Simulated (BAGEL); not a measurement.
# RI-MP2/6-31G(d) (density fitting with qzvpp-jkfit, spherical functions) run of BGeNH6 (SMILES B[NH][GeH3])

Aim: the energy change on altering one bond length of BGeNH6 at RI-MP2/6-31G* (density fitting with qzvpp-jkfit, spherical functions), from 2 runs. 

Program for the calculation: BAGEL 1.2.2.

6 further runs of the same task are left out: 4 that didn't finish, 2 set aside as unsound or not needed.

## Step 1: The structure to begin with

BGeNH6: 9 atoms, total charge 0, spin state singlet. SMILES: `B[NH][GeH3]`. Geometry: relaxed at PBE0-D4/def2-TZVP.

Bond lengths: B1–N2 1.392 Å, N2–Ge3 1.854 Å, B1–H4 1.199 Å, B1–H5 1.199 Å, N2–H6 1.010 Å, Ge3–H7 1.538 Å, Ge3–H8 1.530 Å, Ge3–H9 1.538 Å. Some angles: B1–N2–Ge3 126.2°, B1–N2–H6 117.9°, Ge3–N2–H6 115.9°, N2–B1–H4 119.2°, N2–B1–H5 119.6°, N2–Ge3–H7 109.1°, N2–Ge3–H8 106.5°, N2–Ge3–H9 109.1°, H4–B1–H5 121.2°, H7–Ge3–H8 111.5°.

## Step 2: The energy at RI-MP2/6-31G(d) (density fitting with qzvpp-jkfit, spherical functions)

input.json

```json
{ "bagel": [

{
  "title": "molecule",
  "basis": "6-31gs.json",
  "df_basis": "qzvpp-jkfit",
  "angstrom": true,
  "geometry": [
    { "atom": "B", "xyz": [   -0.874000,    0.629500,   -1.162900 ] },
    { "atom": "N", "xyz": [   -0.023300,    0.687100,   -0.062700 ] },
    { "atom": "Ge", "xyz": [    0.665200,   -0.761400,    0.866600 ] },
    { "atom": "H", "xyz": [   -1.217900,   -0.440700,   -1.581000 ] },
    { "atom": "H", "xyz": [   -1.249100,    1.647000,   -1.674800 ] },
    { "atom": "H", "xyz": [    0.253900,    1.598400,    0.272500 ] },
    { "atom": "H", "xyz": [    2.201600,   -0.714800,    0.804900 ] },
    { "atom": "H", "xyz": [    0.114900,   -2.015200,    0.184600 ] },
    { "atom": "H", "xyz": [    0.217300,   -0.676000,    2.335700 ] }
  ]
},
{
  "title": "hf"
},
{
  "title": "mp2",
  "ncore": 11
}

]}
```

The basis set 6-31G* is read from a file made from the Basis Set Exchange's data (not shown).

Command:

```sh
$ BAGEL_NUM_THREADS=1 BAGEL input.json > input.out
```

Output:

```text
* using 1 threads per process

  ===============================================================
  ===============================================================

  *** Geometry ***

  { "atom" : "B", "xyz" : [     -1.651621,      1.189583,     -2.197563 ] },
  { "atom" : "N", "xyz" : [     -0.044031,      1.298431,     -0.118486 ] },
  { "atom" : "Ge", "xyz" : [      1.257046,     -1.438837,      1.637637 ] },
  { "atom" : "H", "xyz" : [     -2.301497,     -0.832802,     -2.987657 ] },
  { "atom" : "H", "xyz" : [     -2.360457,      3.112379,     -3.164913 ] },
  { "atom" : "H", "xyz" : [      0.479801,      3.020538,      0.514950 ] },
  { "atom" : "H", "xyz" : [      4.160421,     -1.350776,      1.521041 ] },
  { "atom" : "H", "xyz" : [      0.217130,     -3.808176,      0.348843 ] },
  { "atom" : "H", "xyz" : [      0.410637,     -1.277455,      4.413833 ] },

  Number of auxiliary basis functions:      526

  Since a DF basis is specified, we compute 2- and 3-index integrals:
    o Being stored without compression. Storage requirement is 0.022 GB

  Number of basis functions:       72
  Number of electrons      :       50

    * METHOD: MOLECULE                             0.26

  *** RHF ***

  === Nuclear Repulsion ===
   177.5345121655

      * DIIS with orbital gradients will be used.

  === RHF iteration (6-31gs.json) ===
      0      -2157.56286606          0.02052168           0.06
      1      -2157.66667305          0.01313910           0.06
      2      -2157.72234503          0.00158893           0.06
      3      -2157.72365148          0.00027183           0.06
      4      -2157.72368241          0.00004948           0.06
      5      -2157.72368399          0.00001570           0.06
      6      -2157.72368406          0.00000693           0.06
      7      -2157.72368408          0.00000116           0.06
      8      -2157.72368408          0.00000046           0.07
      9      -2157.72368408          0.00000013           0.06
     10      -2157.72368408          0.00000004           0.06
     11      -2157.72368408          0.00000001           0.06
     12      -2157.72368408          0.00000000           0.06
    * SCF iteration converged.

    * Permanent dipole moment:
           (   -0.388762,    -0.057785,    -0.502330) a.u.

    * METHOD: HF                                   1.00

  *** RHF ***

  === Nuclear Repulsion ===
   177.5345121655

      * DIIS with orbital gradients will be used.

  === RHF iteration (6-31gs.json) ===
      0      -2157.72368408          0.00000000           0.06
    * SCF iteration converged.

    * Permanent dipole moment:
           (   -0.388762,    -0.057785,    -0.502330) a.u.

  === DF-MP2 calculation ===

    * freezing 11 orbitals
    * 3-index integral transformation done
    * assembly done

      MP2 correlation energy:   -0.4856729664      0.03

      MP2 total energy:       -2158.2093570502

    * METHOD: MP2                                  0.16

  ===============================================================
```

Run time: 1.7 s. Hardware: 1 thread of Arm Neoverse V2, shared host; peak memory 0.11 GiB.

## Step 3: The distorted shape, same level

calc.json

```json
{ "bagel": [

{
  "title": "molecule",
  "basis": "6-31gs.json",
  "df_basis": "qzvpp-jkfit",
  "angstrom": "true",
  "geometry": [
    { "atom": "B", "xyz": [   -0.686444,    0.120733,   -0.906941 ] },
    { "atom": "N", "xyz": [    0.164256,    0.178333,    0.193259 ] },
    { "atom": "Ge", "xyz": [    0.852756,   -1.270167,    1.122559 ] },
    { "atom": "H", "xyz": [   -1.030344,   -0.949467,   -1.325041 ] },
    { "atom": "H", "xyz": [   -1.249100,    1.647000,   -1.674800 ] },
    { "atom": "H", "xyz": [    0.441456,    1.089633,    0.528459 ] },
    { "atom": "H", "xyz": [    2.389156,   -1.223567,    1.060859 ] },
    { "atom": "H", "xyz": [    0.302456,   -2.523967,    0.440559 ] },
    { "atom": "H", "xyz": [    0.404856,   -1.184767,    2.591659 ] }
  ]
},
{
  "title": "hf"
},
{
  "title": "mp2",
  "ncore": 11
}

]}
```

The basis set 6-31G* is read from a file made from the Basis Set Exchange's data (not shown).

Command:

```sh
$ BAGEL_NUM_THREADS=1 BAGEL calc.json > calc.out
```

Output:

```text
* using 1 threads per process

  ===============================================================
  ===============================================================

  *** Geometry ***

  { "atom" : "B", "xyz" : [     -1.297191,      0.228152,     -1.713870 ] },
  { "atom" : "N", "xyz" : [      0.310399,      0.337001,      0.365207 ] },
  { "atom" : "Ge", "xyz" : [      1.611475,     -2.400268,      2.121329 ] },
  { "atom" : "H", "xyz" : [     -1.947068,     -1.794233,     -2.503965 ] },
  { "atom" : "H", "xyz" : [     -2.360457,      3.112379,     -3.164913 ] },
  { "atom" : "H", "xyz" : [      0.834231,      2.059108,      0.998643 ] },
  { "atom" : "H", "xyz" : [      4.514851,     -2.312207,      2.004733 ] },
  { "atom" : "H", "xyz" : [      0.571559,     -4.769606,      0.832536 ] },
  { "atom" : "H", "xyz" : [      0.765067,     -2.238885,      4.897526 ] },

  Number of auxiliary basis functions:      526

  Since a DF basis is specified, we compute 2- and 3-index integrals:
    o Being stored without compression. Storage requirement is 0.022 GB

  Number of basis functions:       72
  Number of electrons      :       50

    * METHOD: MOLECULE                             0.26

  *** RHF ***

  === Nuclear Repulsion ===
   175.8435223398

      * DIIS with orbital gradients will be used.

  === RHF iteration (6-31gs.json) ===
      0      -2157.48971151          0.02019486           0.07
      1      -2157.59389416          0.01310792           0.06
      2      -2157.64956601          0.00164046           0.06
      3      -2157.65114926          0.00027839           0.06
      4      -2157.65118710          0.00006411           0.06
      5      -2157.65119019          0.00001379           0.06
      6      -2157.65119030          0.00000641           0.06
      7      -2157.65119032          0.00000203           0.10
      8      -2157.65119032          0.00000093           0.08
      9      -2157.65119032          0.00000026           0.06
     10      -2157.65119032          0.00000007           0.06
     11      -2157.65119032          0.00000003           0.06
     12      -2157.65119032          0.00000001           0.06
    * SCF iteration converged.

    * Permanent dipole moment:
           (   -0.617680,     0.418731,    -0.811017) a.u.

    * METHOD: HF                                   1.05

  *** RHF ***

  === Nuclear Repulsion ===
   175.8435223398

      * DIIS with orbital gradients will be used.

  === RHF iteration (6-31gs.json) ===
      0      -2157.65119032          0.00000000           0.06
    * SCF iteration converged.

    * Permanent dipole moment:
           (   -0.617680,     0.418731,    -0.811017) a.u.

  === DF-MP2 calculation ===

    * freezing 11 orbitals
    * 3-index integral transformation done
    * assembly done

      MP2 correlation energy:   -0.4889555092      0.03

      MP2 total energy:       -2158.1401458287

    * METHOD: MP2                                  0.16

  ===============================================================
```

Run time: 1.8 s. Hardware: 1 thread of Arm Neoverse V2, shared host; peak memory 0.11 GiB.

## Step 4: Summary of results

At RI-MP2/6-31G* (density fitting with qzvpp-jkfit, spherical functions), 11 core orbitals frozen:

| quantity | value |
| --- | --- |
| first shape: total energy | -2158.20936 Eh |
| first shape: correlation energy (11 core orbitals frozen) | -485.7 mEh |
| distorted shape: total energy | -2158.14015 Eh |
| distorted shape: correlation energy (11 core orbitals frozen) | -489.0 mEh |
| energy change with the B1–H5 bond stretched from 1.199 to 1.799 Å | 1.883 eV |

What this shows: With the B1–H5 bond stretched from 1.199 to 1.799 Å the energy rises by 1.88 eV (43 kcal/mol). The first shape isn't relaxed at this level, so the change isn't measured from a minimum.
